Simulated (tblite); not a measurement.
**C2H6NSi (SMILES C/N=C\[SiH2]) at GFN1-xTB**

What is the vertical doublet–quartet gap of C2H6NSi at GFN1-xTB? Input form: a Python script.

The calculation is run with tblite 0.8.0.

20 further runs of the same task are left out: 20 set aside as unsound or not needed.

**1. The system as given**

C2H6NSi: 10 atoms, total charge 0, spin state doublet. SMILES: `C/N=C\[SiH2]`. The shape is that of a GFN2-xTB optimisation.

Bond lengths: C1–N2 1.433 Å, N2–C3 1.260 Å, C3–Si4 1.906 Å, C1–H5 1.094 Å, C1–H6 1.090 Å, C1–H7 1.093 Å, C3–H8 1.088 Å, Si4–H9 1.459 Å, Si4–H10 1.459 Å. Some angles: C1–N2–C3 121.4°, N2–C3–Si4 126.8°, N2–C1–H5 111.7°, N2–C1–H6 107.9°, N2–C1–H7 111.4°, N2–C3–H8 113.8°, Si4–C3–H8 119.4°, C3–Si4–H9 112.2°, C3–Si4–H10 112.1°, H5–C1–H6 109.0°.

**2. Energy and forces at GFN1-xTB**

script.py reads:

```python
import json
import numpy as np
from tblite.interface import Calculator
from tblite.interface import symbols_to_numbers

geometry = """
C     -0.952850     0.728870    -0.676740
N     -1.073990    -0.630350    -0.239180
C     -0.139120    -1.207530     0.377320
Si     1.552800    -0.463030     0.840220
H     -0.757760     1.407510     0.158730
H     -1.891370     1.011790    -1.153050
H     -0.139780     0.845300    -1.398480
H     -0.362560    -2.236250     0.650530
H      1.428720     0.647960     1.777470
H      2.335910    -0.104290    -0.336820
"""
lines = [l.split() for l in geometry.strip().splitlines()]
symbols = [l[0] for l in lines]
numbers = np.array(symbols_to_numbers(symbols))
positions = np.array([l[1:4] for l in lines], float) / 0.529177210903

calc = Calculator("GFN1-xTB", numbers, positions, charge=0, uhf=1)
calc.set("verbosity", 0)
calc.set("accuracy", 0.1)
calc.add("spin-polarization", 1.0)
res = calc.singlepoint()

print(f"total energy: {res.get('energy') * 27.211386:.8f} eV")
eps = np.atleast_2d(res.get("orbital-energies")) * 27.211386
occ = np.atleast_2d(res.get("orbital-occupations"))
filled = occ.sum(axis=0) if eps.shape[0] == 1 else occ[0]
homo = np.nonzero(filled > 0.5)[0].max()
print(f"HOMO {eps[0, homo]:.4f} eV")
if homo + 1 < eps.shape[1]:
    print(f"LUMO {eps[0, homo + 1]:.4f} eV, gap {eps[0, homo + 1] - eps[0, homo]:.4f} eV")
mu = res.get("dipole") * 2.541746
print(f"dipole: {np.linalg.norm(mu):.4f} D, components " + " ".join(f"{c:.4f}" for c in mu))
q = res.get("charges")
g = res.get("gradient")
print("atom     charge      dE/dx        dE/dy        dE/dz   (Eh/bohr)")
for i, s in enumerate(symbols):
    print(f"{s:<2}{i + 1:<3} {q[i]:9.4f} {g[i, 0]:12.7f} {g[i, 1]:12.7f} {g[i, 2]:12.7f}")
print(f"gradient norm {np.linalg.norm(g):.6f} Eh/bohr")
out = {k: np.asarray(res.get(k)).tolist() for k in ("energy", "gradient", "charges", "dipole", "orbital-energies", "orbital-occupations")}
out.update(symbols=symbols, positions=(positions * 0.529177210903).tolist())
json.dump(out, open("results.json", "w"))
```

On the command line:

```console
$ python script.py
```

The log of the run:

```text
total energy: -336.77854529 eV
HOMO -9.0621 eV
LUMO -8.2318 eV, gap 0.8303 eV
dipole: 1.1116 D, components 0.5025 0.9809 -0.1450
atom     charge      dE/dx        dE/dy        dE/dz   (Eh/bohr)
C 1      0.0616   -0.0000743   -0.0109268    0.0039001
N 2     -0.2723    0.0222504   -0.0007310    0.0102999
C 3      0.0779   -0.0185882    0.0020482   -0.0091664
Si4      0.1012   -0.0084748    0.0146437   -0.0089574
H 5      0.0386    0.0003414    0.0013293   -0.0021366
H 6      0.0307   -0.0003777   -0.0022073    0.0005119
H 7      0.0395   -0.0006576    0.0023478    0.0007647
H 8      0.0314    0.0006874    0.0055809   -0.0016984
H 9     -0.0542    0.0017545   -0.0053657    0.0048256
H 10    -0.0544    0.0031390   -0.0067192    0.0016567
gradient norm 0.041258 Eh/bohr
```

Run time: 0.67 s. Hardware: 1 thread of Intel Xeon at 2.50GHz (Skylake/Cascade Lake), shared host.

**3. The quartet**

molecule.xyz reads:

```xyz
10

C     -0.952850     0.728870    -0.676740
N     -1.073990    -0.630350    -0.239180
C     -0.139120    -1.207530     0.377320
Si     1.552800    -0.463030     0.840220
H     -0.757760     1.407510     0.158730
H     -1.891370     1.011790    -1.153050
H     -0.139780     0.845300    -1.398480
H     -0.362560    -2.236250     0.650530
H      1.428720     0.647960     1.777470
H      2.335910    -0.104290    -0.336820
```

script.py reads:

```python
# GFN1-xTB energy and gradient
import json
import numpy as np
from tblite.interface import Calculator
from tblite.interface import symbols_to_numbers

symbols = list(map(str, np.loadtxt("molecule.xyz", skiprows=2, usecols=0, dtype=str, ndmin=1)))
numbers = np.array(symbols_to_numbers(symbols))
positions = np.loadtxt("molecule.xyz", skiprows=2, usecols=(1, 2, 3), ndmin=2) / 0.529177210903

calc = Calculator("GFN1-xTB", numbers, positions, charge=0, uhf=3)
calc.set("accuracy", 0.1)
calc.add("spin-polarization", 1.0)
wfn = calc.singlepoint()

print(f"total energy: {wfn.get('energy') * 2625.4996:.8f} kJ/mol")
eps = np.atleast_2d(wfn.get("orbital-energies")) * 27.211386
occ = np.atleast_2d(wfn.get("orbital-occupations"))
filled = occ.sum(axis=0) if eps.shape[0] == 1 else occ[0]
homo = np.nonzero(filled > 0.5)[0].max()
print(f"HOMO {eps[0, homo]:.4f} eV")
if homo + 1 < eps.shape[1]:
    print(f"LUMO {eps[0, homo + 1]:.4f} eV, gap {eps[0, homo + 1] - eps[0, homo]:.4f} eV")
mu = wfn.get("dipole") * 2.541746
print(f"|mu|: {np.linalg.norm(mu):.4f} D, components " + " ".join(f"{c:.4f}" for c in mu))
q = wfn.get("charges")
g = wfn.get("gradient")
print("atom     charge      dE/dx        dE/dy        dE/dz   (Eh/bohr)")
for i, s in enumerate(symbols):
    print(f"{s:<2}{i + 1:<3} {q[i]:9.4f} {g[i, 0]:12.7f} {g[i, 1]:12.7f} {g[i, 2]:12.7f}")
print(f"gradient norm {np.linalg.norm(g):.6f} Eh/bohr")
out = {k: np.asarray(wfn.get(k)).tolist() for k in ("energy", "gradient", "charges", "dipole", "orbital-energies", "orbital-occupations")}
out.update(symbols=symbols, positions=(positions * 0.529177210903).tolist())
json.dump(out, open("results.json", "w"))
```

On the command line:

```console
$ python script.py
```

The log of the run:

```text
------------------------------------------------------------
  cycle        total energy    energy error   density error
------------------------------------------------------------
      1     -12.22479829901  -1.2371524E+01   4.2630448E-01
      2     -12.28069940819  -5.5901109E-02   2.6044130E-01
      3     -12.28083940901  -1.4000081E-04   1.1245058E-01
      4     -12.28853979228  -7.7003833E-03   1.6166126E-02
      5     -12.28876178410  -2.2199182E-04   7.3865354E-03
      6     -12.28878038916  -1.8605054E-05   2.2744767E-03
      7     -12.28878310277  -2.7136130E-06   6.0947322E-04
      8     -12.28878334746  -2.4468478E-07   1.9720953E-04
      9     -12.28878336186  -1.4403467E-08   5.1381915E-05
     10     -12.28878336441  -2.5536213E-09   2.4373181E-05
     11     -12.28878336603  -1.6134525E-09   6.0452718E-06
     12     -12.28878336603  -3.2258640E-12   2.6496704E-06
     13     -12.28878336605  -1.7980284E-11   9.5496670E-07
------------------------------------------------------------

 total:                                   0.026 sec
total energy: -32264.19581205 kJ/mol
HOMO -8.3106 eV
LUMO -5.3870 eV, gap 2.9236 eV
|mu|: 1.3574 D, components 0.0775 1.2866 -0.4254
atom     charge      dE/dx        dE/dy        dE/dz   (Eh/bohr)
C 1      0.0804    0.0181010   -0.0029273    0.0093584
N 2     -0.2448    0.0386600   -0.0582482    0.0374258
C 3     -0.0105   -0.0637715    0.0430119   -0.0430367
Si4      0.0939    0.0093482    0.0234778   -0.0043725
H 5      0.0393    0.0014907    0.0020354   -0.0042459
H 6      0.0395    0.0003136   -0.0044429    0.0015778
H 7      0.0387   -0.0013380    0.0037484    0.0023038
H 8      0.0585   -0.0074896    0.0039340   -0.0047561
H 9     -0.0475    0.0019067   -0.0049442    0.0038790
H 10    -0.0476    0.0027789   -0.0056450    0.0018664
gradient norm 0.124044 Eh/bohr
```

Run time: 0.58 s. Hardware: 1 thread of Intel Xeon at 2.50GHz (Skylake/Cascade Lake), shared host.

**4. Outcome**

Level: GFN1-xTB.

```
                                        quantity         value
                           doublet: total energy  -12.37638 Eh
                          doublet: dipole moment        1.11 D
  doublet: HOMO energy (as the program lists it)      -9.06 eV
  doublet: LUMO energy (as the program lists it)      -8.23 eV
               doublet: largest force on an atom    1.261 eV/Å
                           quartet: total energy  -12.28878 Eh
                          quartet: dipole moment        1.36 D
  quartet: HOMO energy (as the program lists it)      -8.31 eV
  quartet: LUMO energy (as the program lists it)      -5.39 eV
               quartet: largest force on an atom    4.532 eV/Å
vertical energy of the quartet above the doublet      2.384 eV
```

What this shows: At this shape the quartet lies 2.38 eV (230 kJ/mol) above the doublet. The largest force (doublet) is 1.26 eV/Å: the shape isn't a stationary point for this species at this level.
